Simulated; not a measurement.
# Monolayer of GaN, 72 atoms

Aim: the perfect cell at several levels of theory (PBEsol, HSE06 and r²SCAN), as the reference that defects and stacks are counted from.

Method: density functional theory, PAW datasets, plane waves.

## 1. Starting point

72 atoms (36 Ga, 36 N); a = 19.095 Å, b = 19.095 Å, c = 15.000 Å, α = 90.00°, β = 90.00°, γ = 120.00°.

The runs, in order: (2) PBEsol single point at the Γ point alone, on 1 × NVIDIA GB300 Max-Q with 8 threads of Arm Neoverse-V2; (3) HSE06 single point at the Γ point alone, on 1 × NVIDIA GB300 Max-Q with 8 threads of Arm Neoverse-V2; (4) r²SCAN single point at the Γ point alone, on 1 × NVIDIA GB300 Max-Q with 8 threads of Arm Neoverse-V2.

## 2. PBEsol on the given atoms

in.yaml

```yaml
crystal:
  lattice:
    - [19.095302, 0.000000, 0.000000]
    - [-9.547651, 16.537016, 0.000000]
    - [0.000000, 0.000000, 15.000000]
  atoms:
    - { symbol: Ga, position: [0.055556, 0.111111, 0.500000] }
    - { symbol: Ga, position: [0.055556, 0.277778, 0.500000] }
    - { symbol: Ga, position: [0.055556, 0.444444, 0.500000] }
    - { symbol: Ga, position: [0.055556, 0.611111, 0.500000] }
    - { symbol: Ga, position: [0.055556, 0.777778, 0.500000] }
    - { symbol: Ga, position: [0.055556, 0.944444, 0.500000] }
    - { symbol: Ga, position: [0.222222, 0.111111, 0.500000] }
    - { symbol: Ga, position: [0.222222, 0.277778, 0.500000] }
    - { symbol: Ga, position: [0.222222, 0.444444, 0.500000] }
    - { symbol: Ga, position: [0.222222, 0.611111, 0.500000] }
    - { symbol: Ga, position: [0.222222, 0.777778, 0.500000] }
    - { symbol: Ga, position: [0.222222, 0.944444, 0.500000] }
    - { symbol: Ga, position: [0.388889, 0.111111, 0.500000] }
    - { symbol: Ga, position: [0.388889, 0.277778, 0.500000] }
    - { symbol: Ga, position: [0.388889, 0.444444, 0.500000] }
    - { symbol: Ga, position: [0.388889, 0.611111, 0.500000] }
    - { symbol: Ga, position: [0.388889, 0.777778, 0.500000] }
    - { symbol: Ga, position: [0.388889, 0.944444, 0.500000] }
    - { symbol: Ga, position: [0.555556, 0.111111, 0.500000] }
    - { symbol: Ga, position: [0.555556, 0.277778, 0.500000] }
    - { symbol: Ga, position: [0.555556, 0.444444, 0.500000] }
    - { symbol: Ga, position: [0.555556, 0.611111, 0.500000] }
    - { symbol: Ga, position: [0.555556, 0.777778, 0.500000] }
    - { symbol: Ga, position: [0.555556, 0.944444, 0.500000] }
    - { symbol: Ga, position: [0.722222, 0.111111, 0.500000] }
    - { symbol: Ga, position: [0.722222, 0.277778, 0.500000] }
    - { symbol: Ga, position: [0.722222, 0.444444, 0.500000] }
    - { symbol: Ga, position: [0.722222, 0.611111, 0.500000] }
    - { symbol: Ga, position: [0.722222, 0.777778, 0.500000] }
    - { symbol: Ga, position: [0.722222, 0.944444, 0.500000] }
    - { symbol: Ga, position: [0.888889, 0.111111, 0.500000] }
    - { symbol: Ga, position: [0.888889, 0.277778, 0.500000] }
    - { symbol: Ga, position: [0.888889, 0.444444, 0.500000] }
    - { symbol: Ga, position: [0.888889, 0.611111, 0.500000] }
    - { symbol: Ga, position: [0.888889, 0.777778, 0.500000] }
    - { symbol: Ga, position: [0.888889, 0.944444, 0.500000] }
    - { symbol: N, position: [0.111111, 0.055556, 0.500000] }
    - { symbol: N, position: [0.111111, 0.222222, 0.500000] }
    - { symbol: N, position: [0.111111, 0.388889, 0.500000] }
    - { symbol: N, position: [0.111111, 0.555556, 0.500000] }
    - { symbol: N, position: [0.111111, 0.722222, 0.500000] }
    - { symbol: N, position: [0.111111, 0.888889, 0.500000] }
    - { symbol: N, position: [0.277778, 0.055556, 0.500000] }
    - { symbol: N, position: [0.277778, 0.222222, 0.500000] }
    - { symbol: N, position: [0.277778, 0.388889, 0.500000] }
    - { symbol: N, position: [0.277778, 0.555556, 0.500000] }
    - { symbol: N, position: [0.277778, 0.722222, 0.500000] }
    - { symbol: N, position: [0.277778, 0.888889, 0.500000] }
    - { symbol: N, position: [0.444444, 0.055556, 0.500000] }
    - { symbol: N, position: [0.444444, 0.222222, 0.500000] }
    - { symbol: N, position: [0.444444, 0.388889, 0.500000] }
    - { symbol: N, position: [0.444444, 0.555556, 0.500000] }
    - { symbol: N, position: [0.444444, 0.722222, 0.500000] }
    - { symbol: N, position: [0.444444, 0.888889, 0.500000] }
    - { symbol: N, position: [0.611111, 0.055556, 0.500000] }
    - { symbol: N, position: [0.611111, 0.222222, 0.500000] }
    - { symbol: N, position: [0.611111, 0.388889, 0.500000] }
    - { symbol: N, position: [0.611111, 0.555556, 0.500000] }
    - { symbol: N, position: [0.611111, 0.722222, 0.500000] }
    - { symbol: N, position: [0.611111, 0.888889, 0.500000] }
    - { symbol: N, position: [0.777778, 0.055556, 0.500000] }
    - { symbol: N, position: [0.777778, 0.222222, 0.500000] }
    - { symbol: N, position: [0.777778, 0.388889, 0.500000] }
    - { symbol: N, position: [0.777778, 0.555556, 0.500000] }
    - { symbol: N, position: [0.777778, 0.722222, 0.500000] }
    - { symbol: N, position: [0.777778, 0.888889, 0.500000] }
    - { symbol: N, position: [0.944444, 0.055556, 0.500000] }
    - { symbol: N, position: [0.944444, 0.222222, 0.500000] }
    - { symbol: N, position: [0.944444, 0.388889, 0.500000] }
    - { symbol: N, position: [0.944444, 0.555556, 0.500000] }
    - { symbol: N, position: [0.944444, 0.722222, 0.500000] }
    - { symbol: N, position: [0.944444, 0.888889, 0.500000] }
kpoints:
  mp_grid: { grid: [1, 1, 1] }
hamiltonian:
  xc: pbesol
scf:
  occupations: { method: fermi_dirac, width: 0.01 }
output:
  forces: true
  eigenvalues: true
  stress: true
  populations: true
  eigenstates: { kpoints: [[0, 0, 0]], e_range: [-6.0, 6.0], localisation: true }
```

Command:

```bash
$ dft run in.yaml --threads 8 --pin off --max-ram 118750MiB --runs-dir r --events-out ev --progress --plain --backend cuda --devices 0,
```

From the report of the run (the log itself wasn't saved):

| item | value |
| --- | --- |
| plane waves | 92595 |
| k points | 1 |
| bands | 396 |
| electrons | 648 |
| SCF iterations | 8 |
| free energy (eV) | -148390.3284 |
| E at zero smearing (eV) | -148390.3284 |
| Fermi energy (eV) | -1.690 |
| largest force (eV/Å) | 0.000 on atom 1 |
| pressure (GPa) | -0.01 |

It took 7.2 s on 1 × NVIDIA GB300 Max-Q with 8 threads of Arm Neoverse-V2, shared host; peak host memory 3.7 GiB.

Top filled level -2.857 eV, lowest empty level -0.530 eV: 2.33 eV apart at the Γ point alone.

Frontier states and how far they spread:

| level (eV) | spin | filling | atoms sharing it | main element | its share | largest atom |
| --- | --- | --- | --- | --- | --- | --- |
| -0.35 | both | 2.00 | 31.0 | N | 0.87 | – |
| -0.35 | both | 2.00 | 31.0 | N | 0.87 | – |
| -0.35 | both | 2.00 | 45.9 | N | 0.87 | – |
| -0.25 | both | 2.00 | 53.2 | N | 0.80 | – |
| -0.25 | both | 2.00 | 53.2 | N | 0.80 | – |
| 0.00 | both | 2.00 | 28.6 | N | 0.91 | – |
| 0.00 | both | 2.00 | 28.6 | N | 0.91 | – |
| 2.33 | both | 0.00 | 71.3 | Ga | 0.55 | – |

Planar mean of the electrostatic potential energy along c, from the vacuum level:

(z (Å), v (eV)): (0.00, 0.00), (0.28, 0.00), (0.56, 0.00), (0.69, 0.00), (0.97, 0.00), (1.25, 0.00), (1.53, 0.00), (1.81, 0.00), (2.08, 0.00), (2.22, 0.00), (2.50, 0.00), (2.78, 0.00), (3.06, 0.00), (3.33, 0.00), (3.47, 0.00), (3.75, 0.00), (4.03, 0.00), (4.31, 0.00), (4.58, -0.01), (4.72, -0.01), (5.00, -0.03), (5.28, -0.08), (5.56, -0.17), (5.83, -0.39), (6.11, -0.88), (6.25, -1.32), (6.53, -3.04), (6.81, -7.04), (7.08, -13.24), (7.36, -18.13), (7.50, -18.84), (7.78, -16.13), (8.06, -10.03), (8.33, -4.71), (8.61, -1.98), (8.75, -1.32), (9.03, -0.58), (9.31, -0.26), (9.58, -0.11), (9.86, -0.05), (10.14, -0.02), (10.28, -0.01), (10.56, -0.01), (10.83, 0.00), (11.11, 0.00), (11.39, 0.00), (11.53, 0.00), (11.81, 0.00), (12.08, 0.00), (12.36, 0.00), (12.64, 0.00), (12.78, 0.00), (13.06, 0.00), (13.33, 0.00), (13.61, 0.00), (13.89, 0.00), (14.17, 0.00), (14.31, 0.00), (14.58, 0.00), (14.86, 0.00)

The top filled level lies 5.39 eV and the lowest empty level 3.06 eV below the vacuum level.

## 3. Single point with HSE06

in.yaml: that of step 2 with these lines changed.

```diff
@@ -81,3 +81,3 @@
 hamiltonian:
-  xc: pbesol
+  xc: hse06
 scf:
@@ -87,3 +87,2 @@
   eigenvalues: true
-  stress: true
   populations: true
```

Command:

```bash
$ dft run in.yaml --threads 8 --pin off --max-ram 118750MiB --runs-dir r --events-out ev --progress --plain --backend cuda --devices 0,
```

The log of this run was not kept. Its report gave:

| item | value |
| --- | --- |
| plane waves | 92595 |
| k points | 1 |
| bands | 396 |
| electrons | 648 |
| SCF iterations | 16 |
| outer exchange loops | 2 |
| free energy (eV) | -150033.6346 |
| E at zero smearing (eV) | -150033.6346 |
| Fermi energy (eV) | -1.716 |
| largest force (eV/Å) | 0.000 on atom 1 |

It took 2.3 min on 1 × NVIDIA GB300 Max-Q with 8 threads of Arm Neoverse-V2, shared host; peak host memory 11 GiB.

Spacing of the frontier levels at the Γ point alone: 3.56 eV (-3.497 to 0.059 eV).

The states next to the gap (eigenstates.tsv), from the top filled level:

```csv
level (eV),spin,filling,atoms sharing it,main element,its share,largest atom
-0.37,both,2.00,33.7,N,0.87,–
-0.37,both,2.00,34.8,N,0.87,–
-0.37,both,2.00,43.8,N,0.87,–
-0.20,both,2.00,52.5,N,0.80,–
-0.20,both,2.00,52.5,N,0.80,–
0.00,both,2.00,42.6,N,0.91,–
0.00,both,2.00,42.6,N,0.91,–
3.56,both,0.00,71.4,Ga,0.55,–
```

The top filled level lies 5.99 eV and the lowest empty level 2.44 eV below the vacuum level.

## 4. r²SCAN on the same atoms

in.yaml: that of step 3 with these lines changed.

```diff
@@ -81,3 +81,3 @@
 hamiltonian:
-  xc: hse06
+  xc: r2scan
 scf:
```

Command:

```bash
$ dft run in.yaml --threads 8 --pin off --max-ram 118750MiB --runs-dir r --events-out ev --progress --plain --backend cuda --devices 0,
```

From the report of the run (the log itself wasn't saved):

```csv
item,value
plane waves,120313
k points,1
bands,396
electrons,648
SCF iterations,8
free energy (eV),-150316.9533
E at zero smearing (eV),-150316.9533
Fermi energy (eV),-1.635
largest force (eV/Å),0.000 on atom 1
```

Run time: 15 s. Hardware: 1 × NVIDIA GB300 Max-Q with 8 threads of Arm Neoverse-V2, shared host; peak host memory 9.9 GiB.

Top filled level -3.010 eV, lowest empty level -0.268 eV: 2.74 eV apart at the Γ point alone.

Frontier states and how far they spread:

```
level (eV)  spin  filling  atoms sharing it  main element  its share  largest atom
     -0.36  both     2.00              20.8             N       0.87             –
     -0.36  both     2.00              23.7             N       0.87             –
     -0.36  both     2.00              26.9             N       0.87             –
     -0.18  both     2.00              53.2             N       0.80             –
     -0.18  both     2.00              53.2             N       0.80             –
      0.00  both     2.00              28.8             N       0.91             –
      0.00  both     2.00              28.8             N       0.91             –
      2.74  both     0.00              71.1            Ga       0.56             –
```

The top filled level lies 5.52 eV and the lowest empty level 2.78 eV below the vacuum level.

## 5. What came out

| level | time | top filled to lowest empty (eV) | top filled below vacuum (eV) | energy (eV/atom) | pressure (GPa) |
| --- | --- | --- | --- | --- | --- |
| PBEsol | 7.2 s (GPU) | 2.33 | 5.39 | -2060.9768 | -0.01 |
| HSE06 | 2.3 min (GPU) | 3.56 | 5.99 | -2083.8005 | - |
| r²SCAN | 15 s (GPU) | 2.74 | 5.52 | -2087.7355 | - |

At the same k points, PBEsol gives a spacing 1.23 eV smaller and r²SCAN gives a spacing 0.81 eV smaller than the 3.56 eV of HSE06. Exact exchange costs time: HSE06 ran about 19 times as long as PBEsol on the same kind of device. With one k point the spacing samples only the states that fold onto it, so it can exceed the gap over the zone.
